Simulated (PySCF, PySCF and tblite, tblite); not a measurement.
**C6H9N3: a path driven as rotation about a bond, and NMR exchange**

How fast is rotation about a bond in C6H9N3 (`CN(C)/C=C/N=C/C#N`), and when do the exchanging lines merge?

Computed with tblite 0.8.0 (tight binding) and PySCF 2.14.0 (DFT, with response routines of our own); each step states its level. Atoms count from 0 throughout.

### Step 1. The starting structure

18 atoms, charge 0, multiplicity 1; geometry from: force field or distance geometry start.

Bonds of the start (Å): C0–H10 1.11, C0–H11 1.09, C0–H9 1.09, C0–N1 1.46, C2–H12 1.11, C2–H13 1.09, C2–H14 1.10, C3–C4 1.33, C3–H15 1.10, C4–H16 1.09, C4–N5 1.37, C6–C7 1.45, C6–H17 1.09, C7–N8 1.16, N1–C2 1.45, N1–C3 1.39, N5–C6 1.29.

### Step 2. GFN2-xTB relaxation, start minimum

Job settings and geometry (Å):

```
{"job": {"xc": "GFN2-xTB", "basis": "xTB", "kind": "relax"}, "charge": 0, "multiplicity": 1}
C     -2.215000    -1.690400     0.111600
N     -1.411500    -0.467500     0.142700
C     -2.093400     0.741200    -0.260200
C     -0.020600    -0.562500     0.150900
C      0.913000     0.380600     0.037400
N      2.246900     0.084200     0.057700
C      3.047900     1.098900     0.100000
C      4.450800     0.747900     0.136100
N      5.588700     0.508700     0.155600
H     -2.328300    -2.042700    -0.914400
H     -3.226900    -1.504400     0.516600
H     -1.779300    -2.489300     0.715900
H     -3.179700     0.690100    -0.035300
H     -1.711400     1.618400     0.267500
H     -1.984400     0.912000    -1.338300
H      0.321700    -1.593300     0.315400
H      0.602200     1.417400    -0.106700
H      2.770600     2.156900     0.121800
```

Launch:

```sh
OMP_NUM_THREADS=1 python ens_run.py task.json out
```

This one command runs the whole study; its stages follow in the order run.

Output:

```text
step      E/eV     max force
  0    -710.56347    2.713
  1    -710.66118    3.351
  2    -710.67241    3.481
  3    -710.74304    0.804
  4    -710.76095    0.375
  5    -710.77882    0.496
  6    -710.79549    0.367
  7    -710.80303    0.333
  8    -710.81123    0.300
  9    -710.81589    0.220
 10    -710.81908    0.122
 11    -710.82068    0.093
 12    -710.82180    0.086
 13    -710.82296    0.095
 14    -710.82440    0.108
 15    -710.82584    0.086
 16    -710.82697    0.077
 17    -710.82774    0.067
 18    -710.82835    0.068
 19    -710.82900    0.066
 20    -710.82979    0.072
 21    -710.83064    0.083
 22    -710.83136    0.061
 23    -710.83189    0.058
 24    -710.83238    0.062
 25    -710.83293    0.077
 26    -710.83358    0.087
 27    -710.83433    0.070
 28    -710.83517    0.073
 29    -710.83609    0.068
 30    -710.83698    0.068
 31    -710.83766    0.058
 32    -710.83818    0.051
 33    -710.83866    0.046
 34    -710.83908    0.054
 35    -710.83949    0.060
 36    -710.84000    0.052
 37    -710.84072    0.065
 38    -710.84163    0.067
 39    -710.84263    0.066
 40    -710.84349    0.070
 41    -710.84412    0.060
 42    -710.84463    0.054
 43    -710.84499    0.051
 44    -710.84518    0.049
 45    -710.84535    0.035
 46    -710.84551    0.032
 47    -710.84564    0.030
 48    -710.84577    0.031
 49    -710.84588    0.035
 50    -710.84599    0.029
 51    -710.84611    0.025
 52    -710.84623    0.026
 53    -710.84633    0.017
 54    -710.84640    0.018
 55    -710.84645    0.013
 56    -710.84648    0.015
 57    -710.84651    0.012
 58    -710.84654    0.012
 59    -710.84657    0.014
 60    -710.84661    0.015
 61    -710.84666    0.017
 62    -710.84672    0.017
 63    -710.84680    0.019
 64    -710.84688    0.020
 65    -710.84696    0.024
 66    -710.84702    0.040
 67    -710.84705    0.088
 68    -710.84712    0.021
 69    -710.84721    0.042
 70    -710.84738    0.088
 71    -710.84757    0.098
 72    -710.84776    0.059
 73    -710.84788    0.028
 74    -710.84797    0.053
 75    -710.84803    0.037
 76    -710.84809    0.015
 77    -710.84812    0.017
 78    -710.84815    0.022
 79    -710.84817    0.016
 80    -710.84820    0.011
 81    -710.84822    0.015
 82    -710.84824    0.012
 83    -710.84826    0.012
 84    -710.84830    0.011
 85    -710.84833    0.015
 86    -710.84836    0.015
 87    -710.84838    0.009
 88    -710.84838    0.007
 89    -710.84839    0.007
 90    -710.84840    0.006
 91    -710.84841    0.006
 92    -710.84842    0.005
 93    -710.84842    0.005
 94    -710.84842    0.004
 95    -710.84843    0.004
 96    -710.84843    0.004
 97    -710.84843    0.004
 98    -710.84844    0.004
 99    -710.84844    0.004
100    -710.84844    0.004
101    -710.84844    0.005
102    -710.84845    0.006
103    -710.84845    0.004
104    -710.84845    0.006
105    -710.84846    0.008
106    -710.84846    0.009
107    -710.84847    0.009
108    -710.84848    0.006
109    -710.84848    0.006
110    -710.84849    0.007
111    -710.84849    0.006
112    -710.84849    0.004
113    -710.84850    0.004
114    -710.84850    0.004
115    -710.84850    0.003
```

Relaxing gained 0.285 eV and moved the atoms by 0.19 Å on average (rms).

### Step 3. Relaxed scan, rotation

Job settings and geometry (Å):

```
{"job": {"xc": "GFN2-xTB", "basis": "xTB", "coordinate": [["t", [4, 3, 1, 0], 0.25], ["t", [4, 3, 1, 2], 0.25], ["t", [15, 3, 1, 0], 0.25], ["t", [15, 3, 1, 2], 0.25]], "kind": "drive"}, "charge": 0, "multiplicity": 1}
C     -2.207538    -1.689244     0.084081
N     -1.397699    -0.499767     0.093228
C     -2.059869     0.732890    -0.252553
C     -0.057491    -0.572385     0.174526
C      0.837273     0.437679     0.017585
N      2.142065     0.145810     0.191780
C      3.051251     1.038792     0.055460
C      4.407239     0.728218     0.233091
N      5.531205     0.527398     0.367862
H     -2.612103    -1.881966    -0.915274
H     -3.044152    -1.578910     0.778426
H     -1.613020    -2.547149     0.388744
H     -3.120168     0.647551    -0.021598
H     -1.643026     1.555086     0.328556
H     -1.950277     0.965490    -1.316996
H      0.346628    -1.545320     0.416096
H      0.537774     1.454053    -0.244762
H      2.843148     2.088091    -0.204127
```

Output:

```text
point  coordinate     E/eV
  0     10.400     -710.81348
  1     24.800     -710.71347
  2     39.600     -710.59397
  3     54.600     -710.42726
  4     70.100     -710.29247
  5     85.700     -710.21935
  6    101.600     -710.24691
  7    117.200     -710.35086
  8    132.400     -710.50684
  9    147.300     -710.66332
 10    161.800     -710.77665
 11    176.200     -710.82811
```

The highest point is number 5, 13.7 kcal/mol above the first.

### Step 4. Nudged elastic band, leg 1

Changed since step 3:

```diff
@@ -1,2 +1,2 @@
-{"job": {"xc": "GFN2-xTB", "basis": "xTB", "coordinate": [["t", [4, 3, 1, 0], 0.25], ["t", [4, 3, 1, 2], 0.25], ["t", [15, 3, 1, 0], 0.25], ["t", [15, 3, 1, 2], 0.25]], "kind": "drive"}, "charge": 0, "multiplicity": 1}
+{"job": {"xc": "GFN2-xTB", "basis": "xTB", "kind": "neb"}, "charge": 0, "multiplicity": 1}
 C     -2.207538    -1.689244     0.084081
```

Output:

```text
image   E - E0 / eV
  0       0.0000
  1       0.1269
  2       0.4111
  3       0.6319
  4       0.3130
  5       0.0375
  6      -0.0000
```

The highest point is number 3, 14.6 kcal/mol above the first.

### Step 5. Saddle search, leg 1

Job settings and geometry (Å):

```
{"job": {"xc": "GFN2-xTB", "basis": "xTB", "kind": "saddle"}, "charge": 0, "multiplicity": 1}
C     -2.004851    -1.436573     0.498779
N     -1.458423    -0.130974     0.168375
C     -2.294560     0.572212    -0.787867
C     -0.131638    -0.235086    -0.305742
C      0.893562     0.264852     0.390425
N      2.166454     0.168212    -0.093195
C      3.110590     0.833272     0.440790
C      4.438215     0.720450    -0.021630
N      5.536119     0.655683    -0.347536
H     -2.142017    -2.075134    -0.387076
H     -2.971005    -1.295739     0.981764
H     -1.333855    -1.939890     1.192346
H     -3.278522     0.717635    -0.344398
H     -1.853949     1.547532    -0.989096
H     -2.409445     0.031367    -1.739199
H      0.046218    -0.695957    -1.278834
H      0.713404     0.763420     1.343817
H      2.973703     1.534718     1.278279
```

Output:

```text
step      E/eV     max force
  0    -710.21659   0.0426
  1    -710.22170   0.1345
  2    -710.21883   0.0457
  3    -710.22081   0.0283
  4    -710.22283   0.0884
  5    -710.22175   0.0245
  6    -710.22287   0.0156
  7    -710.22377   0.0462
  8    -710.22334   0.0128
  9    -710.22379   0.0185
 10    -710.22403   0.0220
 11    -710.22410   0.0035
lowest wavenumbers (cm-1): -181.8 59.5 79.2 123.6 180.4 199.0
```

Point group Cs; 1 imaginary mode, 182i cm⁻¹, carried by H15, H16, C4, C3. Steps downhill from it reached both ends.

### Step 6. Saddle search, other pyramid

Job settings and geometry (Å):

```
{"job": {"xc": "GFN2-xTB", "basis": "xTB", "kind": "saddle"}, "charge": 0, "multiplicity": 1}
C     -1.909970     1.266859     0.220705
N     -1.472492    -0.118800     0.186459
C     -1.586871    -0.744406     1.493415
C     -0.143072    -0.204142    -0.285950
C      0.875414     0.368767     0.361111
N      2.141126     0.255572    -0.139186
C      3.122752     0.795763     0.463707
C      4.435910     0.687955    -0.040023
N      5.520815     0.629617    -0.407666
H     -1.317163     1.883915     0.912815
H     -2.953292     1.293982     0.531405
H     -1.830242     1.687618    -0.780326
H     -2.630594    -0.714532     1.802504
H     -1.272685    -1.784029     1.416441
H     -0.975076    -0.245046     2.259919
H      0.048621    -0.756580    -1.208084
H      0.702828     0.924891     1.283961
H      3.032227     1.372803     1.397031
```

Output:

```text
step      E/eV     max force
  0    -710.08572   0.4325
  1    -710.12908   0.0945
  2    -710.13725   0.1247
  3    -710.13886   0.0402
  4    -710.13425   0.2424
  5    -710.13946   0.0163
  6    -710.13976   0.0068
  7    -710.13976   0.0010
lowest wavenumbers (cm-1): -271.3 60.3 84.7 110.1 167.2 198.5
```

Point group Cs; 1 imaginary mode, 271i cm⁻¹, carried by H15, C4, H16, C3. Steps downhill from it reached both ends.

### Step 7. Shieldings, start: B3LYP/pcSseg-1

Job settings and geometry (Å):

```
{"job": {"kind": "nmr", "xc": "B3LYP", "basis": "pcSseg-1", "pop": false}, "charge": 0, "multiplicity": 1}
C     -2.207538    -1.689244     0.084081
N     -1.397699    -0.499767     0.093228
C     -2.059869     0.732890    -0.252553
C     -0.057491    -0.572385     0.174526
C      0.837273     0.437679     0.017585
N      2.142065     0.145810     0.191780
C      3.051251     1.038792     0.055460
C      4.407239     0.728218     0.233091
N      5.531205     0.527398     0.367862
H     -2.612103    -1.881966    -0.915274
H     -3.044152    -1.578910     0.778426
H     -1.613020    -2.547149     0.388744
H     -3.120168     0.647551    -0.021598
H     -1.643026     1.555086     0.328556
H     -1.950277     0.965490    -1.316996
H      0.346628    -1.545320     0.416096
H      0.537774     1.454053    -0.244762
H      2.843148     2.088091    -0.204127
```

Output:

```text
coarse grid: 15288 points
cycle   1  E = -398.0772399029  dE =  1.343e+00  |g| = 5.057e-01  |ddm| = 3.927e+00
cycle   2  E = -397.9205547227  dE =  1.567e-01  |g| = 9.911e-01  |ddm| = 1.607e+00
cycle   3  E = -398.1401194478  dE = -2.196e-01  |g| = 1.767e-01  |ddm| = 1.027e+00
cycle   4  E = -398.1464702687  dE = -6.351e-03  |g| = 7.378e-02  |ddm| = 2.024e-01
cycle   5  E = -398.1474183082  dE = -9.480e-04  |g| = 3.595e-02  |ddm| = 7.926e-02
cycle   6  E = -398.1477141853  dE = -2.959e-04  |g| = 5.603e-03  |ddm| = 3.509e-02
cycle   7  E = -398.1477204868  dE = -6.301e-06  |g| = 3.150e-03  |ddm| = 7.753e-03
final grid: 148576 points
cycle   8  E = -398.2167877057  dE = -2.766e-05  |g| = 1.036e-02  |ddm| = 3.596e-02
cycle   9  E = -398.2167168968  dE =  7.081e-05  |g| = 1.968e-02  |ddm| = 2.611e-02
cycle  10  E = -398.2168119055  dE = -9.501e-05  |g| = 2.940e-03  |ddm| = 1.897e-02
cycle  11  E = -398.2168141460  dE = -2.240e-06  |g| = 4.962e-04  |ddm| = 2.835e-03
cycle  12  E = -398.2168141883  dE = -4.237e-08  |g| = 2.708e-04  |ddm| = 5.567e-04
cycle  13  E = -398.2168142013  dE = -1.301e-08  |g| = 1.110e-04  |ddm| = 2.440e-04
cycle  14  E = -398.2168142040  dE = -2.609e-09  |g| = 2.676e-05  |ddm| = 9.796e-05
cycle  15  E = -398.2168142041  dE = -1.977e-10  |g| = 6.945e-06  |ddm| = 3.338e-05
converged SCF energy = -398.2168142041

GIAO shielding tensors (ppm)
atom      isotropic    diamagn.    paramagn.     s11        s22        s33       span
  0 C      134.771     242.853    -108.082    101.242    122.109    180.962     79.720
  1 N      165.223     331.016    -165.793     95.270    191.544    208.855    113.585
  2 C      144.063     246.372    -102.309    122.177    129.371    180.641     58.463
  3 C       24.874     255.405    -230.531    -60.460     31.724    103.360    163.820
  4 C       61.958     255.019    -193.061      0.382     70.294    115.199    114.817
  5 N     -159.772     329.248    -489.020   -548.736   -190.595    260.014    808.750
  6 C       65.375     250.135    -184.760    -22.230    100.915    117.439    139.670
  7 C       59.348     256.872    -197.524    -54.307    -52.787    285.139    339.446
  8 N      -50.667     341.344    -392.011   -199.871   -178.870    226.739    426.610
  9 H       28.585      28.312       0.273     24.865     26.153     34.737      9.871
 10 H       28.719      28.151       0.568     24.846     26.633     34.679      9.833
 11 H       28.832      29.433      -0.602     25.040     27.518     33.938      8.898
 12 H       29.198      29.553      -0.355     24.916     28.116     34.563      9.647
 13 H       28.702      31.464      -2.762     24.774     27.194     34.139      9.365
 14 H       28.986      30.668      -1.682     25.544     26.378     35.035      9.491
 15 H       24.812      34.471      -9.659     22.405     22.624     29.407      7.001
 16 H       25.349      35.391     -10.042     22.503     23.660     29.884      7.382
 17 H       25.183      28.929      -3.746     22.733     24.979     27.836      5.103
```

Run time: 89 s. Hardware: 1 thread of Intel Xeon at 2.50GHz, shared host; peak memory 0.86 GiB.

Key values: HOMO -5.77 eV, LUMO -1.74 eV; dipole 9.24 D.

(Continued in part 2 of 2.)
